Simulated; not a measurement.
# ZnO4: the cost of one run

Method: DFT PBE, scalar-relativistic, plane waves, PAW.

1 further run of the same task is left out (it didn't finish).

## (1) The structure to begin with

The structure is tetragonal, space group I4/m (No. 87). The conventional cell has a = 5.471 Å, b = 5.471 Å, c = 3.409 Å, α = 90.00°, β = 90.00°, γ = 90.00°. Zn (site symmetry 4/m) has 12 O at 2.43 to 2.45 Å in its first shell of neighbours. O (site symmetry m) has 3 Zn at 2.43 to 2.45 Å and 9 O at 2.43 to 2.45 Å in its first shell of neighbours.

Coordinates:

```
CELL_PARAMETERS angstrom
-2.73551 2.73551 1.70444
2.73551 -2.73551 1.70444
2.73551 2.73551 -1.70444
ATOMIC_POSITIONS crystal
Zn 0.00000 0.00000 0.00000
O 0.40000 0.20000 0.60000
O 0.20000 0.60000 0.80000
O 0.60000 0.80000 0.40000
O 0.80000 0.40000 0.20000
```

A structure generator made this guess: species swapped into a database cell of Ni4Mo (I4/m, No. 87), with O on the Ni sites and Zn on the Mo sites. Its size is a rough estimate.

## (2) A first look at the guess

input.yaml reads:

```yaml
crystal:
  lattice:
    - [-2.73551413, 2.73551413, 1.70443574]
    - [2.73551413, -2.73551413, 1.70443574]
    - [2.73551413, 2.73551413, -1.70443574]
  atoms:
    - { symbol: Zn, position: [0.0, 0.0, 0.0] }
    - { symbol: O, position: [0.40000001, 0.20000001, 0.60000002] }
    - { symbol: O, position: [0.20000001, 0.59999999, 0.8] }
    - { symbol: O, position: [0.59999999, 0.79999999, 0.39999998] }
    - { symbol: O, position: [0.79999999, 0.40000001, 0.2] }
basis:
  ecutwfc: 420
kpoints:
  mp_grid: { grid: [6, 6, 6] }
hamiltonian:
  xc: pbe
scf:
  occupations: { method: gaussian, width: 0.1 }
  lower_state_search: "off"
output:
  forces: true
  stress: true
  eigenvalues: true
```

On the command line:

```console
dft run input.yaml --threads 1 --pin off --max-ram 2560MiB --backend cpu --events-out ev --progress --plain --runs-dir out
```

Q: Estimate wall time and peak memory on 1 thread of AMD EPYC (Zen 3), shared host.

About 5.4 s, with a peak of 0.36 GiB.
